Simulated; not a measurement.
# CdCO3: response at fixed volumes, part 3 of 4

The task, for CdCO3: find the volume at zero pressure and see how it responds at chosen volumes.

DFT PBEsol, scalar-relativistic, plane waves, PAW. Earlier steps stand in the parts before. The cell was made up by rule, so the compound may not exist in this form.

## 8. Optical spectrum at 0.884 V0

The input, input.yaml:

```yaml
crystal:
  lattice:
    - [3.3373, 0.0, 0.0]
    - [0.0, 3.3373, 0.0]
    - [0.0, 0.0, 3.3373]
  atoms:
    - { symbol: Cd, position: [0.0, 0.0, 0.0] }
    - { symbol: C, position: [0.5, 0.5, 0.5] }
    - { symbol: O, position: [0.5, 0.5, 0.0] }
    - { symbol: O, position: [0.5, 0.0, 0.5] }
    - { symbol: O, position: [0.0, 0.5, 0.5] }
basis:
  ecutwfc: 420
kpoints:
  mp_grid: { grid: [10, 10, 10] }
hamiltonian:
  xc: pbesol
scf:
  occupations: { method: fermi_dirac, width: 0.15 }
  n_extra_bands: 20
output:
  eigenvalues: true
  optics: { e_range: [0, 14], sigma: 0.1, nscf_kmesh: { grid: [18, 18, 18] } }
```

Started as:

```
$ dft run input.yaml --threads 1 --pin off --max-ram 2560MiB --backend cpu --events-out ev --progress --plain --runs-dir out
```

Standard output:

```text
Warning: RAYON_NUM_THREADS=1 ignored (pool sized by the plan → 1); use --threads N
scf.n_extra_bands = 20 over 21 filled bands (N_el = 42.0): the run solves 41 bands
Engine: dft, x86_64-unknown-linux-gnu
Pseudopotentials: kind: paw
Pseudopotential: Cd, paw, valence charge 20, recommended cutoff 420 eV (normal), Cd.paw
Pseudopotential: C, paw, valence charge 4, recommended cutoff 420 eV (normal), C.paw
Pseudopotential: O, paw, valence charge 6, recommended cutoff 420 eV (normal), O.paw
Functional definition: PBEsol
  exchange = pbesol_x
  correlation = pbesol_c
Crystal: 5 atoms, lattice volume = 37.169 Å³
Basis set: ecut = 420 eV, 739 PW (Γ)
Bands: 41, of which v1, the nominal top of the filled ones, is band 21 counted from 1 (20 counted from 0)
Symmetry: 48 space group operations
Space group: Pm-3m (ITA 221), of the structure as read, at distance tolerance 3.3e-5 Å
k-points: 56 of 1000
Non-local potential: Cd, projectors of the file, l = 0: 3, l = 1: 2, l = 2: 2, l = 3: 1
Non-local potential: C, projectors of the file, l = 0: 2, l = 1: 2, l = 2: 1
Non-local potential: O, projectors of the file, l = 0: 2, l = 1: 2, l = 2: 1
PAW form: soft (Blöchl's): semilocal exchange-correlation on the pseudo side does not see the compensation charge
PAW frozen core: Cd, regenerated for the run's functional, and the local potential with it (the file was generated under x = pbe(κ = 0.804, μ = 0.2195149727645171), c = pbe(β = 0.06672455060314922))
PAW frozen core: C, regenerated for the run's functional, and the local potential with it (the file was generated under x = pbe(κ = 0.804, μ = 0.2195149727645171), c = pbe(β = 0.06672455060314922))
PAW frozen core: O, regenerated for the run's functional, and the local potential with it (the file was generated under x = pbe(κ = 0.804, μ = 0.2195149727645171), c = pbe(β = 0.06672455060314922))
PAW one-centre angular grid: Cd, 590 points (default); XC on 64 Gauss nodes
PAW one-centre angular grid: C, 110 points (default); XC on 64 Gauss nodes
PAW one-centre angular grid: O, 110 points (default); XC on 64 Gauss nodes
Initial density: superposition of atomic densities (neutral atoms: chi_scale 0, normalization atom), corrected by the library's trained network
Initial wavefunctions: pseudopotential atomic-orbital guess
Functional: x = pbesol(κ = 0.804, μ = 0.12345679012345678), c = pbesol(β = 0.046)
SCF iter   1: F=—  HF=-10103.308925 eV  |F-HF|=—  |Δ(HF+E_count)|=         —  Δρ=2.01e-2  dr2=1.12e-1  ethr=1.77e-3  ⟨swp⟩=5.0  Hψ=8939  notcnv=0  defer=279
preconditioner: auto → Kerker (q_TF=auto, 2.784 Å⁻¹)  [metal: Δε(μ)=0.014 eV  Ē_g=26.092 eV  σ=0.150 eV  W_gap=0.02  n_scr=18 (ndim 8)  ℏωp=35.5 eV  f_vac=0.000  D(μ)=1.89/eV (n_scr^D=18)]
SCF iter   2: F=—  HF=-10103.285631 eV  |F-HF|=—  |Δ(HF+E_count)|=   2.33e-2  Δρ=1.06e-2  dr2=3.82e-2  ethr=2.66e-4  ⟨swp⟩=1.1  Hψ=2749  notcnv=0  defer=288
SCF iter   3: F=—  HF=-10103.273728 eV  |F-HF|=—  |Δ(HF+E_count)|=   1.19e-2  Δρ=1.91e-3  dr2=1.95e-3  ethr=9.09e-5  ⟨swp⟩=2.3  Hψ=2268  notcnv=0  defer=288
SCF iter   4: F=—  HF=-10103.273052 eV  |F-HF|=—  |Δ(HF+E_count)|=   6.76e-4  Δρ=3.76e-4  dr2=5.02e-5  ethr=4.65e-6  ⟨swp⟩=2.7  Hψ=2452  notcnv=0  defer=288
SCF iter   5: F=—  HF=-10103.273043 eV  |F-HF|=—  |Δ(HF+E_count)|=   9.29e-6  Δρ=1.50e-4  dr2=4.17e-6  ethr=1.20e-7  ⟨swp⟩=2.1  Hψ=2302  notcnv=0  defer=291
SCF iter   6: F=—  HF=-10103.273016 eV  |F-HF|=—  |Δ(HF+E_count)|=   2.64e-5  Δρ=2.82e-5  dr2=2.43e-7  ethr=9.93e-9  ⟨swp⟩=2.0  Hψ=2428  notcnv=0  defer=291
SCF iter   7: F=—  HF=-10103.273016 eV  |F-HF|=—  |Δ(HF+E_count)|=   1.55e-8  Δρ=5.25e-6  dr2=4.18e-9  ethr=5.78e-10  ⟨swp⟩=2.4  Hψ=2535  notcnv=0  defer=291
SCF iter   8: F=—  HF=-10103.273016 eV  |F-HF|=—  |Δ(HF+E_count)|=   2.68e-9  Δρ=4.38e-7  dr2=3.78e-11  ethr=9.94e-12  ⟨swp⟩=2.4  Hψ=2616  notcnv=0  defer=291
SCF iter   9: F=-10103.273016 eV  HF=-10103.273016 eV  |F-HF|=5.46e-12  |Δ(HF+E_count)|=  2.00e-11  Δρ=8.18e-8  dr2=1.29e-12  ethr=1.00e-12  ⟨swp⟩=8.0  Hψ=9030  notcnv=0
SCF 1 converged in 9 iterations: F = -10103.273016 eV  dr2 = 1.29e-12
NSCF: frozen V_eff on 220 k-points
Optics k sum: 0 of 220 k-points
[...]
SCF converged after 9 iterations
Free energy (F): -10103.273016 eV
Harris-Foulkes:  -10103.273016 eV  (|F-HF|=5.46e-12)
Internal energy: -10103.130117 eV  (E = F + TS)
E sigma→0 (E₀):  -10103.201567 eV
Entropy (-TS):   -0.142899 eV (-28.580 meV/atom)
Fermi energy:    15.085851 eV
--- Per-component energies (eV) ---
  E_band       = -198.013038
  E_kinetic    = 1121.114236
  E_local      = -3160.740038  (includes V_loc(G=0)·N_el)
  E_nonlocal   = 212.853537
  E_hartree    = 1423.403715
  E_xc         = -442.298278
  E_vxc        = -561.953007  (∫ρ·V_xc dr)
  E_paw        = -4567.563423  (= ΣΔE_a)
  E_vpaw       = -656.102617  (= ΣTr[D̂ρ^β])
  E_aug_tail   = 0.007413  (compensation charges beyond the density's cutoff)
  E_ewald      = -4690.376203
  E_core_change = 0.468924  (= ΣΔE_core)
  E_smearing   = -0.142899  (= −TS)
  E_closure    = -0.000000  (closes the sum)
  Σ components = -10103.273016   (vs F -10103.273016, Δ=0.00e0)
--- Band table (eV; the first three rows and the last of 56) ---
  k-point 0: bands = ["-85.1361", "-46.2850", "-46.2850", "-46.2850", "-7.8718", "-1.8788", "-1.8788", "5.2601", "5.2601", "5.2601", "8.5253", "8.5253", "8.6815", "8.6815", "8.6815", "11.2088", "13.2042", "13.2042", "13.2042", "13.3408", "13.3408", "13.3408", "18.3893", "25.8113", "25.8113", "25.8113", "30.1884", "30.1884", "31.6571", "31.6571", "31.6571", "32.0148", "32.0148", "32.0148", "42.1679", "44.8657", "44.8657", "44.8657", "45.3710", "45.3710", "45.3710"]
  k-point 1: bands = ["-85.1361", "-46.2859", "-46.2849", "-46.2849", "-7.7889", "-2.1013", "-1.8576", "5.2678", "5.2678", "5.3765", "8.3919", "8.5704", "8.6701", "8.6701", "8.6852", "11.4538", "13.0922", "13.1411", "13.1411", "13.3085", "13.3905", "13.3905", "18.7903", "25.3888", "25.7697", "25.7697", "29.2593", "30.3787", "30.9586", "30.9586", "31.6351", "32.7616", "32.9762", "32.9762", "41.5859", "44.1939", "44.1939", "44.4847", "44.7285", "45.0066", "45.0066"]
  k-point 2: bands = ["-85.1360", "-46.2882", "-46.2847", "-46.2847", "-7.5476", "-2.6798", "-1.8011", "5.2843", "5.2843", "5.6919", "8.0664", "8.6661", "8.6661", "8.6789", "8.6950", "11.5897", "12.7947", "12.7947", "13.1430", "13.5566", "13.6885", "13.6885", "19.7388", "24.2147", "25.6829", "25.6829", "27.7404", "30.2193", "30.2193", "30.9182", "31.5762", "33.8069", "34.4677", "34.4677", "40.6512", "43.2517", "43.2517", "43.4383", "43.4838", "45.1913", "45.1913"]
  k-point 55: bands = ["-85.1351", "-46.2924", "-46.2924", "-46.2924", "-3.9949", "-3.9949", "-3.9949", "-0.5066", "8.3494", "8.3494", "8.3494", "9.0227", "9.0227", "9.0700", "9.0700", "9.0700", "13.3019", "13.3019", "15.1506", "15.1506", "15.1506", "18.0344", "18.0344", "18.0344", "18.4080", "23.4904", "29.1335", "29.1335", "29.1335", "35.9658", "35.9658", "35.9658", "40.3397", "40.3397", "40.3397", "40.6470", "40.6470", "40.6470", "40.6976", "47.2746", "47.2746"]
```

Run time: 2.4 min. Hardware: 1 thread of Intel Xeon at 2.50GHz (Skylake/Cascade Lake), shared host; peak memory 1.4 GiB.

The spectrum is a sum over interband transitions of independent particles, without local fields or excitons. The Drude term is undamped. The solved bands cover transitions up to 12.0 eV in what follows. From optics.tsv, light polarised along x (all directions alike):

| E (eV) | n | κ | reflectivity | α (10⁵ cm⁻¹) |
| --- | --- | --- | --- | --- |
| 0.5 | 0.44 | 11.21 | 0.99 | 5.68 |
| 1.0 | 0.42 | 5.21 | 0.94 | 5.28 |
| 1.5 | 0.49 | 2.96 | 0.82 | 4.50 |
| 2.0 | 0.84 | 1.54 | 0.42 | 3.12 |
| 2.5 | 1.44 | 1.01 | 0.17 | 2.56 |
| 3.0 | 1.72 | 0.79 | 0.14 | 2.42 |
| 3.5 | 2.01 | 0.56 | 0.14 | 1.97 |
| 4.0 | 2.34 | 0.53 | 0.18 | 2.16 |
| 4.5 | 2.65 | 0.51 | 0.22 | 2.35 |
| 5.0 | 3.35 | 1.10 | 0.33 | 5.58 |
| 5.5 | 2.02 | 2.00 | 0.38 | 11.16 |
| 6.0 | 2.06 | 1.30 | 0.26 | 7.92 |
| 6.5 | 2.33 | 1.87 | 0.36 | 12.32 |
| 7.0 | 1.58 | 1.74 | 0.35 | 12.36 |
| 7.5 | 1.42 | 1.34 | 0.26 | 10.18 |
| 8.0 | 1.44 | 1.23 | 0.23 | 9.95 |
| 8.5 | 1.39 | 1.09 | 0.20 | 9.43 |
| 9.0 | 1.53 | 0.75 | 0.12 | 6.84 |
| 9.5 | 1.97 | 0.97 | 0.19 | 9.33 |
| 10.0 | 1.62 | 1.52 | 0.29 | 15.44 |
| 10.5 | 1.46 | 1.24 | 0.23 | 13.16 |
| 11.0 | 1.54 | 1.36 | 0.26 | 15.15 |
| 11.5 | 1.24 | 1.20 | 0.23 | 13.97 |
| 12.0 | 1.23 | 1.01 | 0.18 | 12.33 |

## 9. Single point at 0.978 V0

Edit input.yaml of step 8 so:

```diff
@@ -2,5 +2,5 @@
   lattice:
-    - [3.3373, 0.0, 0.0]
-    - [0.0, 3.3373, 0.0]
-    - [0.0, 0.0, 3.3373]
+    - [3.4516, 0.0, 0.0]
+    - [0.0, 3.4516, 0.0]
+    - [0.0, 0.0, 3.4516]
   atoms:
@@ -19,5 +19,5 @@
   occupations: { method: fermi_dirac, width: 0.15 }
-  n_extra_bands: 20
 output:
+  forces: true
+  stress: true
   eigenvalues: true
-  optics: { e_range: [0, 14], sigma: 0.1, nscf_kmesh: { grid: [18, 18, 18] } }
```

Started as:

```
$ dft run input.yaml --threads 1 --pin off --max-ram 2560MiB --backend cpu --events-out ev --progress --plain --runs-dir out
```

Standard output (excerpt; [...] marks lines left out):

```text
Warning: RAYON_NUM_THREADS=1 ignored (pool sized by the plan → 1); use --threads N
[...]
[... 5 set-up lines as earlier in the session ...]
[...]
Crystal: 5 atoms, lattice volume = 41.121 Å³
[...]
  atom   2  C      0.00000000     0.00000000     0.00000000
  atom   3  O      0.00000000    -0.00000000     0.00000000
  atom   4  O      0.00000000    -0.00000000     0.00000000
  atom   5  O      0.00000000     0.00000000     0.00000000
[...]
--- Stress (GPa, compression-positive) ---
        5.130163      -0.000000       0.000000
       -0.000000       5.130163       0.000000
        0.000000       0.000000       5.130163
  P = ⅓ Tr σ = 5.1302 GPa (51.302 kbar)
--- Band table (eV; the first three rows and the last of 56) ---
[... band rows left out ...]
[...]
```

It took 5.4 s on 1 thread of Intel Xeon at 2.50GHz (Skylake/Cascade Lake), shared host; peak memory 0.36 GiB.

## 10. Variant: eigensolver.kind davidson

Edit input.yaml of step 9 so:

```diff
@@ -19,5 +19,6 @@
   occupations: { method: fermi_dirac, width: 0.15 }
+  eigensolver: { kind: davidson }
 output:
   forces: true
+  eigenvalues: true
   stress: true
-  eigenvalues: true
```

Started as:

```
$ dft run input.yaml --threads 1 --pin off --max-ram 2560MiB --backend cpu --events-out ev --progress --plain --runs-dir out
```

Standard output (excerpt; [...] marks lines left out):

```text
Warning: RAYON_NUM_THREADS=1 ignored (pool sized by the plan → 1); use --threads N
[...]
[... 5 set-up lines as earlier in the session ...]
[...]
Crystal: 5 atoms, lattice volume = 41.121 Å³
[...]
  atom   2  C      0.00000000    -0.00000000    -0.00000000
  atom   3  O      0.00000000    -0.00000000    -0.00000000
  atom   4  O     -0.00000000    -0.00000000     0.00000000
  atom   5  O      0.00000000    -0.00000000    -0.00000000
[...]
--- Stress (GPa, compression-positive) ---
        5.130341      -0.000000       0.000000
       -0.000000       5.130341       0.000000
        0.000000       0.000000       5.130341
  P = ⅓ Tr σ = 5.1303 GPa (51.303 kbar)
--- Band table (eV; the first three rows and the last of 56) ---
[... band rows left out ...]
[...]
```

It took 7.9 s on 1 thread of Intel Xeon at 2.50GHz (Skylake/Cascade Lake), shared host; peak memory 0.35 GiB.

| run | ending | energy change | pressure (GPa) | gap (eV) | force (eV/Å) | cycles | time |
| --- | --- | --- | --- | --- | --- | --- | --- |
| step 9 | converged | 0 | 5.1 | 0.00 | 0.00 | 7 | 5.4 s |
| variant | converged | 0.0 meV/atom | 5.1 | 0.00 | 0.00 | 7 | 7.9 s |

Energy and cycle count are those of the reference, so the change (solver) left the result and the number of cycles as they were. Cost: 7.9 s against 5.4 s.

## 11. Phonons at Γ at 0.978 V0

Edit input.yaml of step 9 so:

```diff
@@ -20,4 +20,5 @@
 output:
-  forces: true
-  stress: true
   eigenvalues: true
+phonons:
+  method: dfpt
+  eigenvectors: true
```

Started as:

```
$ dft run input.yaml --threads 1 --pin off --max-ram 2560MiB --backend cpu --events-out ev --progress --plain --runs-dir out
```

Standard output (excerpt; [...] marks lines left out):

```text
Warning: RAYON_NUM_THREADS=1 ignored (pool sized by the plan → 1); use --threads N
zone centre: on kpoints.mp_grid the ground state, and the responses unless they are solved on pairs of k-points, stand on 216 of the mesh's 1000 k-points, reduced under 8 symmetry operations, with k and −k counted as one. Each operation leaves every solved displacement unchanged or reverses it
[...]
[... 1 set-up line as earlier in the session ...]
[...]
  k mesh reduced under 8 symmetry operations, with k and −k counted as one. Each operation leaves every solved displacement unchanged or reverses it
  ASR residual: 3.548e-4 → 0.000e0 eV/Å²; symmetrization residual: 3.013e-6 eV/Å²
  ASR residual per site (eV/Å²): 1.00e-5 3.55e-4 1.31e-4 1.31e-4 1.31e-4
  Γ frequencies (cm⁻¹): -1060.60 -1060.60 -1060.60 0.00 0.00 0.00 170.57 170.57 170.57 210.36 210.36 210.36 461.96 461.96 461.96
  non-analytic LO–TO correction: not included (Born effective charges unavailable; polar crystals: no LO–TO splitting at Γ)
```

Wall time 2.6 min (1 thread of Intel Xeon at 2.50GHz (Skylake/Cascade Lake), shared host); peak memory 0.95 GiB.

The optical modes at Γ, the three translations left out (i: imaginary):

| cm⁻¹ | modes |
| --- | --- |
| 1061i | 3 |
| 171 | 3 |
| 210 | 3 |
| 462 | 3 |

Displacements in the most unstable mode (1061i cm⁻¹), eigenvector over the root of the mass, scaled so that the longest move is 1. It is one member of a degenerate level, so its direction within the level is arbitrary.

| atom | x | y | z |
| --- | --- | --- | --- |
| Cd1 | 0.00 | 0.00 | 0.01 |
| C2 | 0.00 | 0.23 | 0.97 |
| O3 | 0.00 | -0.02 | -0.62 |
| O4 | 0.00 | -0.15 | -0.08 |
| O5 | 0.00 | -0.02 | -0.08 |

Displacements in the highest mode (462 cm⁻¹), eigenvector over the root of the mass, scaled so that the longest move is 1. It is one member of a degenerate level, so its direction within the level is arbitrary.

| atom | x | y | z |
| --- | --- | --- | --- |
| Cd1 | 0.00 | 0.01 | 0.00 |
| C2 | 0.00 | 0.68 | -0.11 |
| O3 | 0.00 | -0.78 | -0.17 |
| O4 | 0.00 | 0.99 | 0.13 |
| O5 | 0.00 | -0.78 | 0.13 |

(Continued in part 4 of 4.)
